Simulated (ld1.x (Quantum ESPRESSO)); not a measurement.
**Ga: generating and testing an RRKJ potential**

Aim: build the potential from the settings below, then test how well it stands in for the atom: other configurations, scattering, ghost states and the plane-wave cutoff that it needs.

Program: ld1.x (Quantum ESPRESSO) 7.5. Reference atom: PBE, scalar-relativistic, spherical and spin-unpolarised. All values are calculated.

**1. Settings**

The settings as typed:

```json
{"element": "gallium (Ga, Z = 31)", "type": "norm-conserving RRKJ (Kleinman–Bylander form)", "frozen core": "[Ar] 3d10", "valence charge": "3", "reference configuration": "4s2 4p0 (charge +1)", "partial waves": "4s (bound): rc 1.85 bohr; 4p (bound, empty): rc 2.30 bohr", "local potential": "the p channel", "core correction": "Bessel-smoothed model core inside 1.25 bohr"}
```

The nodes and maxima of the atom's own shells, from an earlier all-electron run, set the scale for the radii.

All-electron outer shells of the reference configuration (PBE, scalar-relativistic, ld1.x):

```csv
shell,level (eV),outermost node (bohr),outermost maximum (bohr)
3d,-27.42,–,0.53
4s,-16.33,0.80,1.85
4p,-9.07,0.87,2.32
4d,-2.50,1.18,4.79
```

**2. The generation run**

Ga.in reads:

```
 &input
   title='Ga', zed=31., rel=1, dft='PBE', iswitch=3,
   config='[Ar] 3d10 4s2 4p0',
   nld=2, rlderiv=2.50, eminld=-3.0, emaxld=5.0, deld=0.02
 /
 &inputp
   pseudotype=2, tm=.false., rho0=0.01, lloc=1,
   nlcc=.true., new_core_ps=.true., rcore=1.25,
   file_pseudopw='Ga.UPF', file_wfcaegen='ae.wfc', file_wfcncgen='nc.wfc', file_beta='beta', file_chi='chi'
 /
2
4S  1  0   2.00   0.00  1.85  1.85  0.0
4P  2  1   0.00   0.00  2.30  2.30  0.0
 &test
   configts(1)='4s2 4p0'
 /
```

Run with:

```sh
$ ld1.x < Ga.in > Ga.out
```

What the program wrote to Ga.out (without the banner and most projector matrices):

```text
     Program LD1 v.7.5
     --------------------------- All-electron run ----------------------------

     Ga
     scalar relativistic calculation

     atomic number is 31.00
     dft =PBE   lsd =0 sic =0 latt =0  beta=0.20 tr2=1.0E-14
     Exchange-correlation= PBE
                           (   1   4   3   4   0   0   0)
     mesh =1205 r(mesh) = 101.09016 a.u. xmin = -7.00 dx = 0.01250
     1 Ry =  13.60569312 eV, c = 137.03599908

     n l     nl                  e(Ry)          e(Ha)          e(eV)
     1 0     1S 1( 2.00)      -752.5018      -376.2509    -10238.3081
     2 0     2S 1( 2.00)       -93.3869       -46.6935     -1270.5938
     2 1     2P 1( 6.00)       -81.3714       -40.6857     -1107.1147
     3 0     3S 1( 2.00)       -11.4956        -5.7478      -156.4063
     3 1     3P 1( 6.00)        -7.8749        -3.9375      -107.1435
     3 2     3D 1(10.00)        -2.0155        -1.0077       -27.4221
     4 0     4S 1( 2.00)        -1.2003        -0.6002       -16.3315
     4 1     4P 1( 0.00)        -0.6665        -0.3332        -9.0678

     final scf error:  8.6E-16 reached in  30 iterations

     Etot =   -3887.461073 Ry,   -1943.730537 Ha,  -52891.602393 eV

     Ekin =    3953.595456 Ry,    1976.797728 Ha,   53791.406505 eV
     Encl =   -9350.328861 Ry,   -4675.164431 Ha, -127217.705088 eV
     Eh   =    1659.851181 Ry,     829.925591 Ha,   22583.425801 eV
     Exc  =    -150.578849 Ry,     -75.289425 Ha,   -2048.729611 eV

     normalization and overlap integrals

     s(1S/1S) =  1.000000  <r> =   0.0486  <r2> =    0.0032  r(max) =   0.0319
     s(2S/2S) =  1.000000  <r> =   0.2178  <r2> =    0.0560  r(max) =   0.1833
     s(2P/2P) =  1.000000  <r> =   0.1907  <r2> =    0.0446  r(max) =   0.1464
     s(3S/3S) =  1.000000  <r> =   0.6519  <r2> =    0.4907  r(max) =   0.5647
     s(3P/3P) =  1.000000  <r> =   0.6792  <r2> =    0.5443  r(max) =   0.5647
     s(3D/3D) =  1.000000  <r> =   0.8075  <r2> =    0.8524  r(max) =   0.5305
     s(4S/4S) =  1.000000  <r> =   2.2170  <r2> =    5.6519  r(max) =   1.8515
     s(4P/4P) =  1.000000  <r> =   2.8611  <r2> =    9.5287  r(max) =   2.3187

     ------------------------ End of All-electron run ------------------------

     --------------------- Generating NC pseudopotential ---------------------

      Generating local pot.: lloc=1, matching radius rcloc =   2.3000

      Computing core charge for nlcc:

       r > 1.26 : true rho core
      Core charge pseudized with two Bessel functions
      Integrated core pseudo-charge :  12.64

      Wfc   4S  rcut= 1.852  Estimated cut-off energy=       12.96 Ry
      Using 4 Bessel functions for this wfc, rho(0) = 0.010
      This function has    0 nodes for 0 < r <    1.852

     ------------------- End of pseudopotential generation -------------------

     [... the all-electron block is printed once more ...]


     Computing logarithmic derivative in   2.51502
     Computing logarithmic derivative in   2.51502
     Computing the partial wave expansion
     R is outside the sphere for l=    0 j= 0.00
       no projector for channel:   1

     ---------------------- Testing the pseudopotential ----------------------

     Ga
     scalar relativistic calculation

     atomic number is 31.00   valence charge is  3.00
     dft =PBE   lsd =0 sic =0 latt =0  beta=0.20 tr2=1.0E-14
     mesh =1205 r(mesh) = 101.09016 xmin = -7.00 dx = 0.01250

     n l     nl             e AE (Ry)        e PS (Ry)    De AE-PS (Ry)
     1 0     4S   1( 2.00)       -1.20034       -1.20034        0.00000
     2 1     4P   1( 0.00)       -0.66647       -0.66647        0.00000

     eps = 1.0E-16  iter =  3

     Etot =   -3887.461073 Ry,   -1943.730537 Ha,  -52891.602393 eV
     Etotps =   -28.206219 Ry,     -14.103109 Ha,    -383.765155 eV

     Ekin =       1.088182 Ry,       0.544091 Ha,      14.805469 eV
     Encl =      -5.172506 Ry,      -2.586253 Ha,     -70.375531 eV
     Ehrt =       1.624400 Ry,       0.812200 Ha,      22.101090 eV
     Ecxc =     -25.694277 Ry,     -12.847139 Ha,    -349.588452 eV
     (Ecc =     -24.316372 Ry,     -12.158186 Ha,    -330.841090 eV)
     Epseu=      -0.052017 Ry,      -0.026009 Ha,      -0.707730 eV

     ---------------------- End of pseudopotential test ----------------------
```

It took 1.4 s on 1 thread of Neoverse-V2, shared host. (Generation and the later configuration tests together.)

All-electron and pseudo partial waves u(r) = r·R(r), from the program's wave files:

```
r (bohr)    4s AE   4s PS
   0.115   0.1746  0.0284
   0.230   0.0752  0.0544
   0.345  -0.2029  0.0779
   0.460  -0.3298  0.1018
   0.575  -0.2947  0.1316
   0.690  -0.1652  0.1733
   0.805   0.0006  0.2311
   0.920   0.1677  0.3049
   1.035   0.3184  0.3903
   1.150   0.4454  0.4790
   1.265   0.5468  0.5619
   1.380   0.6239  0.6312
   1.495   0.6792  0.6831
   1.610   0.7153  0.7171
   1.725   0.7354  0.7358
   1.840   0.7421  0.7421
   1.955   0.7379  0.7379
   2.070   0.7249  0.7249
   2.185   0.7051  0.7051
   2.300   0.6800  0.6800
   2.415   0.6510  0.6510
   2.530   0.6194  0.6194
   2.645   0.5861  0.5861
   2.760   0.5521  0.5521
   2.875   0.5178  0.5178
   2.990   0.4839  0.4839
```

**3. Configuration tests**

Ga.test.in reads:

```
 &input
   title='Ga', zed=31., rel=1, dft='PBE', iswitch=2,
   config='[Ar] 3d10 4s2 4p0'
 /
 &test
   file_pseudo='Ga.UPF', nconf=8,
   configts(1)='4s2 4p0',
   configts(2)='4s2 4p1',
   configts(3)='4s1 4p0',
   configts(4)='4s2 4p0.5',
   configts(5)='4s1 4p1',
   configts(6)='4s2 4p1.3',
   configts(7)='4s1 4p2',
   configts(8)='4s0 4p3'
 /
```

Run with:

```sh
$ ld1.x < Ga.test.in > Ga.test.out
```

Ga.test.out, the pseudopotential blocks:

```text
     ---------------------- Testing the pseudopotential ----------------------

     Ga
     scalar relativistic calculation

     atomic number is 31.00   valence charge is  3.00
     dft =PBE   lsd =0 sic =0 latt =0  beta=0.20 tr2=1.0E-14
     mesh =1205 r(mesh) = 101.09016 xmin = -7.00 dx = 0.01250

     n l     nl             e AE (Ry)        e PS (Ry)    De AE-PS (Ry)
     1 0     4S   1( 2.00)       -1.20034       -1.20034        0.00000
     2 1     4P   1( 0.00)       -0.66647       -0.66647        0.00000

     eps = 2.0E-15  iter =  7

     Etot =   -3887.461073 Ry,   -1943.730537 Ha,  -52891.602393 eV
     Etotps =   -28.206219 Ry,     -14.103109 Ha,    -383.765157 eV

     Ekin =       1.088182 Ry,       0.544091 Ha,      14.805467 eV
     Encl =      -5.172506 Ry,      -2.586253 Ha,     -70.375531 eV
     Ehrt =       1.624400 Ry,       0.812200 Ha,      22.101090 eV
     Ecxc =     -25.694277 Ry,     -12.847139 Ha,    -349.588452 eV
     (Ecc =     -24.316372 Ry,     -12.158186 Ha,    -330.841090 eV)
     Epseu=      -0.052017 Ry,      -0.026009 Ha,      -0.707730 eV

     ---------------------- End of pseudopotential test ----------------------

     ---------------------- Testing the pseudopotential ----------------------

     Ga
     scalar relativistic calculation

     atomic number is 31.00   valence charge is  3.00
     dft =PBE   lsd =0 sic =0 latt =0  beta=0.20 tr2=1.0E-14
     mesh =1205 r(mesh) = 101.09016 xmin = -7.00 dx = 0.01250

     n l     nl             e AE (Ry)        e PS (Ry)    De AE-PS (Ry)
     1 0     4S   1( 2.00)       -0.65769       -0.65491       -0.00278
     2 1     4P   1( 1.00)       -0.18956       -0.18871       -0.00085

     eps = 3.1E-15  iter =  9

     Etot =   -3887.879138 Ry,   -1943.939569 Ha,  -52897.290452 eV
     Etotps =   -28.623467 Ry,     -14.311733 Ha,    -389.442106 eV
     dEtot_ae =      -0.418065 Ry
     dEtot_ps =      -0.417248 Ry,   Delta E=      -0.000817 Ry

     Ekin =       1.469337 Ry,       0.734668 Ha,      19.991344 eV
     Encl =      -7.019652 Ry,      -3.509826 Ha,     -95.507225 eV
     Ehrt =       3.044589 Ry,       1.522294 Ha,      41.423742 eV
     Ecxc =     -26.075413 Ry,     -13.037706 Ha,    -354.774065 eV
     (Ecc =     -24.316372 Ry,     -12.158186 Ha,    -330.841090 eV)
     Epseu=      -0.042328 Ry,      -0.021164 Ha,      -0.575901 eV

     ---------------------- End of pseudopotential test ----------------------

     ---------------------- Testing the pseudopotential ----------------------

     Ga
     scalar relativistic calculation

     atomic number is 31.00   valence charge is  3.00
     dft =PBE   lsd =0 sic =0 latt =0  beta=0.20 tr2=1.0E-14
     mesh =1205 r(mesh) = 101.09016 xmin = -7.00 dx = 0.01250

     n l     nl             e AE (Ry)        e PS (Ry)    De AE-PS (Ry)
     1 0     4S   1( 1.00)       -1.91606       -1.93399        0.01793  !
     2 1     4P   1( 0.00)       -1.30377       -1.31677        0.01300  !

     eps = 7.0E-15  iter =  5

     Etot =   -3885.908206 Ry,   -1942.954103 Ha,  -52870.474558 eV
     Etotps =   -26.645046 Ry,     -13.322523 Ha,    -362.524319 eV
     dEtot_ae =       1.552867 Ry
     dEtot_ps =       1.561173 Ry,   Delta E=      -0.008306 Ry

     Ekin =       0.655475 Ry,       0.327737 Ha,       8.918186 eV
     Encl =      -2.669342 Ry,      -1.334671 Ha,     -36.318243 eV
     Ehrt =       0.433381 Ry,       0.216691 Ha,       5.896452 eV
     Ecxc =     -25.026025 Ry,     -12.513012 Ha,    -340.496416 eV
     (Ecc =     -24.316372 Ry,     -12.158186 Ha,    -330.841090 eV)
     Epseu=      -0.038535 Ry,      -0.019268 Ha,      -0.524298 eV

     ---------------------- End of pseudopotential test ----------------------

     ---------------------- Testing the pseudopotential ----------------------

     Ga
     scalar relativistic calculation

     atomic number is 31.00   valence charge is  3.00
     dft =PBE   lsd =0 sic =0 latt =0  beta=0.20 tr2=1.0E-14
     mesh =1205 r(mesh) = 101.09016 xmin = -7.00 dx = 0.01250

     n l     nl             e AE (Ry)        e PS (Ry)    De AE-PS (Ry)
     1 0     4S   1( 2.00)       -0.91338       -0.91107       -0.00231
     2 1     4P   1( 0.50)       -0.41320       -0.41212       -0.00109

     eps = 5.1E-15  iter =  7

     Etot =   -3887.729917 Ry,   -1943.864958 Ha,  -52895.260192 eV
     Etotps =   -28.474751 Ry,     -14.237375 Ha,    -387.418718 eV
     dEtot_ae =      -0.268843 Ry
     dEtot_ps =      -0.268532 Ry,   Delta E=      -0.000311 Ry

     Ekin =       1.318211 Ry,       0.659106 Ha,      17.935175 eV
     Encl =      -6.162286 Ry,      -3.081143 Ha,     -83.842166 eV
     Ehrt =       2.317138 Ry,       1.158569 Ha,      31.526263 eV
     Ecxc =     -25.901562 Ry,     -12.950781 Ha,    -352.408708 eV
     (Ecc =     -24.316372 Ry,     -12.158186 Ha,    -330.841090 eV)
     Epseu=      -0.046251 Ry,      -0.023126 Ha,      -0.629283 eV

     ---------------------- End of pseudopotential test ----------------------

     ---------------------- Testing the pseudopotential ----------------------

     Ga
     scalar relativistic calculation

     atomic number is 31.00   valence charge is  3.00
     dft =PBE   lsd =0 sic =0 latt =0  beta=0.20 tr2=1.0E-14
     mesh =1205 r(mesh) = 101.09016 xmin = -7.00 dx = 0.01250

     n l     nl             e AE (Ry)        e PS (Ry)    De AE-PS (Ry)
     1 0     4S   1( 1.00)       -1.28054       -1.28553        0.00499
     2 1     4P   1( 1.00)       -0.73071       -0.73327        0.00256

     eps = 8.4E-15  iter = 10

     Etot =   -3886.919219 Ry,   -1943.459609 Ha,  -52884.230082 eV
     Etotps =   -27.663050 Ry,     -13.831525 Ha,    -376.374968 eV
     dEtot_ae =       0.541855 Ry
     dEtot_ps =       0.543169 Ry,   Delta E=      -0.001314 Ry

     Ekin =       1.312645 Ry,       0.656323 Ha,      17.859447 eV
     Encl =      -4.888151 Ry,      -2.444075 Ha,     -66.506676 eV
     Ehrt =       1.456826 Ry,       0.728413 Ha,      19.821125 eV
     Ecxc =     -25.514724 Ry,     -12.757362 Ha,    -347.145506 eV
     (Ecc =     -24.316372 Ry,     -12.158186 Ha,    -330.841090 eV)
     Epseu=      -0.029646 Ry,      -0.014823 Ha,      -0.403357 eV

     ---------------------- End of pseudopotential test ----------------------

     ---------------------- Testing the pseudopotential ----------------------

     Ga
     scalar relativistic calculation

     atomic number is 31.00   valence charge is  3.00
     dft =PBE   lsd =0 sic =0 latt =0  beta=0.20 tr2=1.0E-14
     mesh =1205 r(mesh) = 101.09016 xmin = -7.00 dx = 0.01250

     n l     nl             e AE (Ry)        e PS (Ry)    De AE-PS (Ry)
     1 0     4S   1( 2.00)       -0.52577       -0.52325       -0.00252
     2 1     4P   1( 1.30)       -0.07511       -0.07470       -0.00042

     eps = 4.4E-16  iter = 10

     Etot =   -3887.918382 Ry,   -1943.959191 Ha,  -52897.824395 eV
     Etotps =   -28.662522 Ry,     -14.331261 Ha,    -389.973485 eV
     dEtot_ae =      -0.457309 Ry
     dEtot_ps =      -0.456304 Ry,   Delta E=      -0.001005 Ry

     Ekin =       1.520911 Ry,       0.760456 Ha,      20.693051 eV
     Encl =      -7.448117 Ry,      -3.724058 Ha,    -101.336791 eV
     Ehrt =       3.463690 Ry,       1.731845 Ha,      47.125905 eV
     Ecxc =     -26.158136 Ry,     -13.079068 Ha,    -355.899572 eV
     (Ecc =     -24.316372 Ry,     -12.158186 Ha,    -330.841090 eV)
     Epseu=      -0.040871 Ry,      -0.020436 Ha,      -0.556079 eV

     ---------------------- End of pseudopotential test ----------------------

     ---------------------- Testing the pseudopotential ----------------------

     Ga
     scalar relativistic calculation

     atomic number is 31.00   valence charge is  3.00
     dft =PBE   lsd =0 sic =0 latt =0  beta=0.20 tr2=1.0E-14
     mesh =1205 r(mesh) = 101.09016 xmin = -7.00 dx = 0.01250

     n l     nl             e AE (Ry)        e PS (Ry)    De AE-PS (Ry)
     1 0     4S   1( 1.00)       -0.73819       -0.73908        0.00090
     2 1     4P   1( 2.00)       -0.24611       -0.24610       -0.00000

     eps = 6.4E-15  iter = 11

     Etot =   -3887.398627 Ry,   -1943.699314 Ha,  -52890.752772 eV
     Etotps =   -28.143385 Ry,     -14.071693 Ha,    -382.910264 eV
     dEtot_ae =       0.062446 Ry
     dEtot_ps =       0.062833 Ry,   Delta E=      -0.000387 Ry

     Ekin =       1.670019 Ry,       0.835010 Ha,      22.721767 eV
     Encl =      -6.709941 Ry,      -3.354971 Ha,     -91.293399 eV
     Ehrt =       2.827487 Ry,       1.413744 Ha,      38.469926 eV
     Ecxc =     -25.906212 Ry,     -12.953106 Ha,    -352.471969 eV
     (Ecc =     -24.316372 Ry,     -12.158186 Ha,    -330.841090 eV)
     Epseu=      -0.024739 Ry,      -0.012369 Ha,      -0.336590 eV

     ---------------------- End of pseudopotential test ----------------------

     ---------------------- Testing the pseudopotential ----------------------

     Ga
     scalar relativistic calculation

     atomic number is 31.00   valence charge is  3.00
     dft =PBE   lsd =0 sic =0 latt =0  beta=0.20 tr2=1.0E-14
     mesh =1205 r(mesh) = 101.09016 xmin = -7.00 dx = 0.01250

     n l     nl             e AE (Ry)        e PS (Ry)    De AE-PS (Ry)
     1 0     4S   1( 0.00)       -0.80735       -0.81124        0.00389
     2 1     4P   1( 3.00)       -0.29537       -0.29613        0.00076

     eps = 8.7E-15  iter = 11

     Etot =   -3886.896388 Ry,   -1943.448194 Ha,  -52883.919461 eV
     Etotps =   -27.639039 Ry,     -13.819519 Ha,    -376.048280 eV
     dEtot_ae =       0.564685 Ry
     dEtot_ps =       0.567180 Ry,   Delta E=      -0.002495 Ry

     Ekin =       1.902107 Ry,       0.951054 Ha,      25.879486 eV
     Encl =      -6.451821 Ry,      -3.225910 Ha,     -87.781491 eV
     Ehrt =       2.671869 Ry,       1.335934 Ha,      36.352629 eV
     Ecxc =     -25.761194 Ry,     -12.880597 Ha,    -350.498903 eV
     (Ecc =     -24.316372 Ry,     -12.158186 Ha,    -330.841090 eV)

     ---------------------- End of pseudopotential test ----------------------
```

Energies count from the reference configuration 4s2 4p0; the error is all-electron less pseudo. The frozen-core shift comes from a second all-electron run, not shown, with the core orbitals held at their reference shape; it is that run's ΔE less the relaxed one.

| valence configuration | charge | ΔE all-electron (eV) | error AE − PS (meV) | frozen-core shift (meV) |
| --- | --- | --- | --- | --- |
| 4s2 4p1 | 0 | -5.688 | -11 | +11 |
| 4s1 4p0 | +2 | 21.128 | -113 | +118 |
| 4s2 4p0.5 | +0.5 | -3.658 | -4.2 | +4.1 |
| 4s1 4p1 | +1 | 7.372 | -18 | +19 |
| 4s2 4p1.3 | -0.3 | -6.222 | -14 | +14 |
| 4s1 4p2 | 0 | 0.850 | -5.3 | +5.0 |
| 4s0 4p3 | 0 | 7.683 | -34 | +36 |

**4. Does it scatter like the atom?**

Taken from the files of the generation run. The phase is arctan(r·u′/u) with u = r·R, unwrapped, with energies in Ry. A pole is an energy at which the radial function vanishes at the test radius. The pseudo phase is shifted by a multiple of π to meet the all-electron one at the reference energy. Levels narrower than the energy grid can be missing from the poles. The last column is the largest difference on the grid between −1 and +1 Ry.

| channel | radius (bohr) | reference (Ry) | poles AE | poles PS | window around the reference with phases within 0.05 rad (Ry) | largest difference near zero (rad) |
| --- | --- | --- | --- | --- | --- | --- |
| s | 2.52 | -1.20 | 0.05 | 0.09 | below 2.0 | 0.013 |
| p | 2.52 | -0.67 | 1.20 | 1.14 | below 2.9 | 0.006 |

Phases (rad) along the scan:

```
E (Ry)    s AE    s PS    p AE    p PS
 -3.00   1.219   1.221   1.277   1.276
 -2.52   1.124   1.127   1.229   1.228
 -2.04   0.906   0.910   1.153   1.152
 -1.56   0.146   0.150   1.007   1.005
 -1.08  -1.036  -1.036   0.632   0.631
 -0.60  -1.399  -1.396  -0.400  -0.400
 -0.12  -1.538  -1.533  -1.145  -1.147
  0.36  -1.619  -1.610  -1.397  -1.400
  0.84  -1.680  -1.667  -1.514  -1.520
  1.32  -1.739  -1.717  -1.587  -1.596
  1.80  -1.808  -1.770  -1.644  -1.658
  2.28  -1.904  -1.834  -1.697  -1.719
  2.76  -2.074  -1.924  -1.755  -1.795
  3.24  -2.463  -2.071  -1.832  -1.915
  3.72  -3.362  -2.361  -1.954  -2.173
  4.20  -4.071  -2.995  -2.207  -2.975
  4.68  -4.346  -3.770  -2.886  -4.018
```

**5. Plane-wave convergence, by spherical Bessel functions**

A separate test, outside the generator: the pseudo-atom's Hamiltonian at the reference potential is diagonalised in spherical Bessel functions j_l(qr) that vanish at 20 bohr, with q² up to the cutoff.

All-electron valence levels (Ry): 4s -1.2003, 4p -0.6665. The lowest levels of each channel (Ry) by cutoff; the last column sums, over occupied levels, occupation times the distance from the level at 400 Ry. A positive value at high cutoff is not a bound level.

```
cutoff (Ry)      s #1     s #2     p #1     d #1     f #1  Σ f·Δε (mRy)
          8   -5.9285  -1.1314  -0.6625  -0.1964  -0.0486         138.0
         10   -7.6474  -1.1669  -0.6638  -0.1964  -0.0486          66.9
         15   -9.5099  -1.1837  -0.6662  -0.1965  -0.0486          33.4
         18   -9.6522  -1.1841  -0.6663  -0.1965  -0.0486          32.6
         21   -9.7339  -1.1852  -0.6664  -0.1965  -0.0486          30.4
         30  -11.3816  -1.1928  -0.6664  -0.1966  -0.0486          15.0
         35  -13.0855  -1.1970  -0.6665  -0.1966  -0.0486           6.8
         40  -14.4980  -1.1992  -0.6665  -0.1966  -0.0486           2.3
         45  -15.0528  -1.1999  -0.6665  -0.1966  -0.0486           0.9
         50  -15.3838  -1.2003  -0.6665  -0.1966  -0.0486           0.2
         55  -15.4269  -1.2003  -0.6665  -0.1966  -0.0486           0.1
        400  -15.4598  -1.2004  -0.6665  -0.1966  -0.0486           0.0
```

The sum stays within 10 mRy from 35 Ry and within 1 mRy from 45 Ry. The sum leaves out empty levels, which can need more. Ghost test: ghost state, bound below the all-electron valence or empty levels of the same l: s at -210.3 eV.

**6. Summary of results**

| quantity | value |
| --- | --- |
| cutoffs for 10 and 1 mRy, occupied levels | 35 Ry and 45 Ry |
| bound ghosts | s at -210.34 eV |
| largest test error (AE − PS) | -113 meV, for 4s1 4p0 |
| largest phase difference near zero energy, channels read | 0.013 rad |

It has a bound ghost (s), a state that the atom doesn't have, and that rules the file out. The worst unpolarised test, 4s1 4p0, is off by 113 meV on 21.1 eV; by total energies transferability rates as poor. Freezing the core accounts for most of it. By its cutoff, 35 Ry for the looser tolerance, it is soft on the atom at that tolerance. Near zero energy the phases of the channels with partial waves agree within 0.013 rad. These are tests on the free atom; a crystal test is still owed.
